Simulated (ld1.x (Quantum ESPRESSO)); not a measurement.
# An ultrasoft potential for Ni, from input to tests

Task: generate the file, and judge it by its errors in other configurations, its logarithmic derivatives, its ghosts and its cutoff.

Method: ld1.x (Quantum ESPRESSO) 7.5, LDA (PW92), scalar-relativistic.

### Step 1. The atom and the settings

Typed settings, in words:

```
element                 : nickel (Ni, Z = 28)
type                    : ultrasoft
frozen core             : [Ne]
valence charge          : 18
reference configuration : 3s2 3p6 3d8 4s2 4p0
partial waves           : 3s (bound): rcut 1.00, rcutus 1.15 bohr; 4s (bound): rcut 1.00, rcutus 1.15 bohr; 3p (bound): rcut 1.30, rcutus 1.60 bohr; 4p (bound, empty): rcut 1.30, rcutus 1.60 bohr; 3d (bound): rcut 0.95, rcutus 1.20 bohr; 3d channel at 1.25 Ry: rcut 0.95, rcutus 1.20 bohr
local potential         : all-electron potential smoothed inside 1.05 bohr (lloc = -1)
core correction         : a·sin(br)/r model core inside 0.50 bohr
augmentation charge     : built from norm-conserving waves at rcut, not smoothed further
```

The outer shells as boxes (Hund's rule for the drawing; the calculation is spin-unpolarised):

```
[Ne] core
3s [↑↓]
3p [↑↓][↑↓][↑↓]
3d [↑↓][↑↓][↑↓][↑ ][↑ ]
4s [↑↓]
4p [  ][  ][  ]
```

### Step 2. Generation

Ni.in reads:

```
 &input
   title='Ni', zed=28., rel=1, dft='PW', iswitch=3,
   config='[Ar] 3d8 4s2 4p0',
   nld=3, rlderiv=1.75, eminld=-10.0, emaxld=5.0, deld=0.04
 /
 &inputp
   pseudotype=3, tm=.true., lloc=-1, rcloc=1.05,
   nlcc=.true., rcore=0.50,
   file_pseudopw='Ni.UPF', file_wfcaegen='ae.wfc', file_wfcncgen='nc.wfc', file_beta='beta', file_chi='chi', file_wfcusgen='us.wfc'
 /
6
3S  1  0   2.00   0.00  1.00  1.15  0.0
4S  2  0   2.00   0.00  1.00  1.15  0.0
3P  2  1   6.00   0.00  1.30  1.60  0.0
4P  3  1   0.00   0.00  1.30  1.60  0.0
3D  3  2   8.00   0.00  0.95  1.20  0.0
3D  3  2   0.00   1.25  0.95  1.20  0.0
 &test
   configts(1)='3s2 3p6 3d8 4s2 4p0'
 /
```

Run with:

```bash
$ ld1.x < Ni.in > Ni.out
```

What the program wrote to Ni.out (without the banner and most projector matrices):

```text
     Program LD1 v.7.5
     --------------------------- All-electron run ----------------------------

     Ni
     scalar relativistic calculation

     atomic number is 28.00
     dft =PW   lsd =0 sic =0 latt =0  beta=0.20 tr2=1.0E-14
     Exchange-correlation= PW
                           (   1   4   0   0   0   0   0)
     mesh =1195 r(mesh) =  98.77016 a.u. xmin = -7.00 dx = 0.01250
     1 Ry =  13.60569312 eV, c = 137.03599908

     n l     nl                  e(Ry)          e(Ha)          e(eV)
     1 0     1S 1( 2.00)      -602.3299      -301.1649     -8195.1153
     2 0     2S 1( 2.00)       -72.0161       -36.0081      -979.8293
     2 1     2P 1( 6.00)       -62.0442       -31.0221      -844.1544
     3 0     3S 1( 2.00)        -8.1217        -4.0608      -110.5009
     3 1     3P 1( 6.00)        -5.2375        -2.6187       -71.2598
     3 2     3D 1( 8.00)        -0.6718        -0.3359        -9.1403
     4 0     4S 1( 2.00)        -0.4307        -0.2153        -5.8596
     4 1     4P 1( 0.00)        -0.0983        -0.0492        -1.3374

     final scf error:  6.5E-15 reached in  34 iterations

     Etot =   -3036.119779 Ry,   -1518.059890 Ha,  -41308.514003 eV

     Ekin =    3076.951429 Ry,    1538.475714 Ha,   41864.056897 eV
     Encl =   -7292.255387 Ry,   -3646.127694 Ha,  -99216.188971 eV
     Eh   =    1300.594402 Ry,     650.297201 Ha,   17695.488315 eV
     Exc  =    -121.410223 Ry,     -60.705112 Ha,   -1651.870243 eV

     normalization and overlap integrals

     s(1S/1S) =  1.000000  <r> =   0.0542  <r2> =    0.0039  r(max) =   0.0353
     s(2S/2S) =  1.000000  <r> =   0.2454  <r2> =    0.0711  r(max) =   0.2055
     s(2P/2P) =  1.000000  <r> =   0.2155  <r2> =    0.0570  r(max) =   0.1641
     s(3S/3S) =  1.000000  <r> =   0.7415  <r2> =    0.6357  r(max) =   0.6410
     s(3P/3P) =  1.000000  <r> =   0.7794  <r2> =    0.7184  r(max) =   0.6491
     s(3D/3D) =  1.000000  <r> =   1.0110  <r2> =    1.3883  r(max) =   0.6252
     s(4S/4S) =  1.000000  <r> =   2.7829  <r2> =    9.0566  r(max) =   2.2096
     s(4P/4P) =  1.000000  <r> =   4.2187  <r2> =   21.6092  r(max) =   3.1355

     ------------------------ End of All-electron run ------------------------

     --------------------- Generating US pseudopotential ---------------------

      Generating local potential from pseudized AE potential:
      Matching radius rcloc =   1.0500

      Local pseudo, rcloc= 1.044 Estimated cut-off energy=    22.79 Ry

      Computing core charge for nlcc:

       r > 0.51 : true rho core
       r < 0.51 : rho core = a sin(br)/r    a=   9.23  b=   5.50

      Integrated core pseudo-charge :   1.02

      Wfc   3S  rcut= 0.993  Using Troullier-Martins method
      Wfc-us  3S rcutus= 1.153  Estimated cut-off energy=    40.03 Ry

      Wfc   4S  rcut= 0.993  Using Troullier-Martins method
      Wfc-us  4S rcutus= 1.153  Estimated cut-off energy=    80.23 Ry

      Wfc   3P  rcut= 1.307  Using Troullier-Martins method
      Wfc-us  3P rcutus= 1.596  Estimated cut-off energy=    34.14 Ry

      Wfc   4P  rcut= 1.307  Using Troullier-Martins method
      Wfc-us  4P rcutus= 1.596  Estimated cut-off energy=    64.81 Ry

      Wfc   3D  rcut= 0.944  Using Troullier-Martins method
      Wfc-us  3D rcutus= 1.213  Estimated cut-off energy=    78.39 Ry

      Wfc   3D  rcut= 0.944  Using Troullier-Martins method
      Wfc-us  3D rcutus= 1.213  Estimated cut-off energy=   102.01 Ry

     ------------------- End of pseudopotential generation -------------------

     [... the all-electron block is printed once more ...]


     Computing logarithmic derivative in   1.75341
     Computing logarithmic derivative in   1.75341
     Computing the partial wave expansion
     R is outside the sphere for l=    0 j= 0.00
     R is outside the sphere for l=    0 j= 0.00
     R is outside the sphere for l=    1 j= 0.00
     R is outside the sphere for l=    1 j= 0.00
     R is outside the sphere for l=    2 j= 0.00
     R is outside the sphere for l=    2 j= 0.00

     ---------------------- Testing the pseudopotential ----------------------

     Ni
     scalar relativistic calculation

     atomic number is 28.00   valence charge is 18.00
     dft =PW   lsd =0 sic =0 latt =0  beta=0.20 tr2=1.0E-14
     mesh =1195 r(mesh) =  98.77016 xmin = -7.00 dx = 0.01250

     n l     nl             e AE (Ry)        e PS (Ry)    De AE-PS (Ry)
     1 0     3S   1( 2.00)       -8.12167       -8.26694        0.14528  !
     2 1     3P   1( 6.00)       -5.23750       -5.37986        0.14236  !
     3 2     3D   1( 8.00)       -0.67180       -0.80834        0.13654  !
     2 0     4S   1( 2.00)       -0.43067       -0.36773       -0.06294  !
     3 1     4P   1( 0.00)       -0.09830       -0.10712        0.00882  !

     eps = 4.1E-15  iter = 19

     Etot =   -3036.119779 Ry,   -1518.059890 Ha,  -41308.514003 eV
     Etotps =  -341.398549 Ry,    -170.699275 Ha,   -4644.963896 eV

     Ekin =      81.592130 Ry,      40.796065 Ha,    1110.117477 eV
     Encl =    -751.609700 Ry,    -375.804850 Ha,  -10226.170933 eV
     Ehrt =     292.865286 Ry,     146.432643 Ha,    3984.635206 eV
     Ecxc =     -36.022710 Ry,     -18.011355 Ha,    -490.113932 eV
     (Ecc =      -1.923477 Ry,      -0.961738 Ha,     -26.170237 eV)
     Epseu=      71.776445 Ry,      35.888223 Ha,     976.568286 eV

     ---------------------- End of pseudopotential test ----------------------
```

Run time: 2.1 s. Hardware: 1 thread of Neoverse-V2, shared host. (Generation and the later configuration tests together.)

Partial waves on a coarse radial grid (AE all-electron, PS pseudo):

```tsv
r (bohr)	3s AE	3s PS	4p AE	4p PS
0.080	-0.1215	0.3317	-0.0826	0.0232
0.160	-0.6904	0.6429	-0.0938	0.0889
0.240	-0.4309	0.9154	-0.0269	0.1863
0.320	0.1464	1.1345	0.0566	0.2992
0.400	0.6833	1.2905	0.1229	0.4095
0.480	1.0513	1.3798	0.1616	0.4996
0.560	1.2430	1.4044	0.1736	0.5555
0.640	1.2966	1.3716	0.1645	0.5693
0.720	1.2571	1.2926	0.1403	0.5394
0.800	1.1629	1.1812	0.1062	0.4711
0.880	1.0419	1.0516	0.0664	0.3745
0.960	0.9123	0.9166	0.0236	0.2624
1.040	0.7854	0.7865	-0.0200	0.1481
1.120	0.6676	0.6676	-0.0631	0.0424
1.200	0.5617	0.5617	-0.1048	-0.0476
1.280	0.4690	0.4690	-0.1445	-0.1191
1.360	0.3891	0.3891	-0.1819	-0.1736
1.440	0.3212	0.3212	-0.2169	-0.2153
1.520	0.2640	0.2640	-0.2493	-0.2492
1.600	0.2163	0.2163	-0.2792	-0.2792
1.680	0.1766	0.1766	-0.3066	-0.3066
1.760	0.1439	0.1439	-0.3317	-0.3317
1.840	0.1170	0.1170	-0.3544	-0.3544
1.920	0.0949	0.0949	-0.3751	-0.3751
2.000	0.0769	0.0769	-0.3937	-0.3937
2.080	0.0622	0.0622	-0.4103	-0.4103
```

(Part 1 of 2 ends here.)
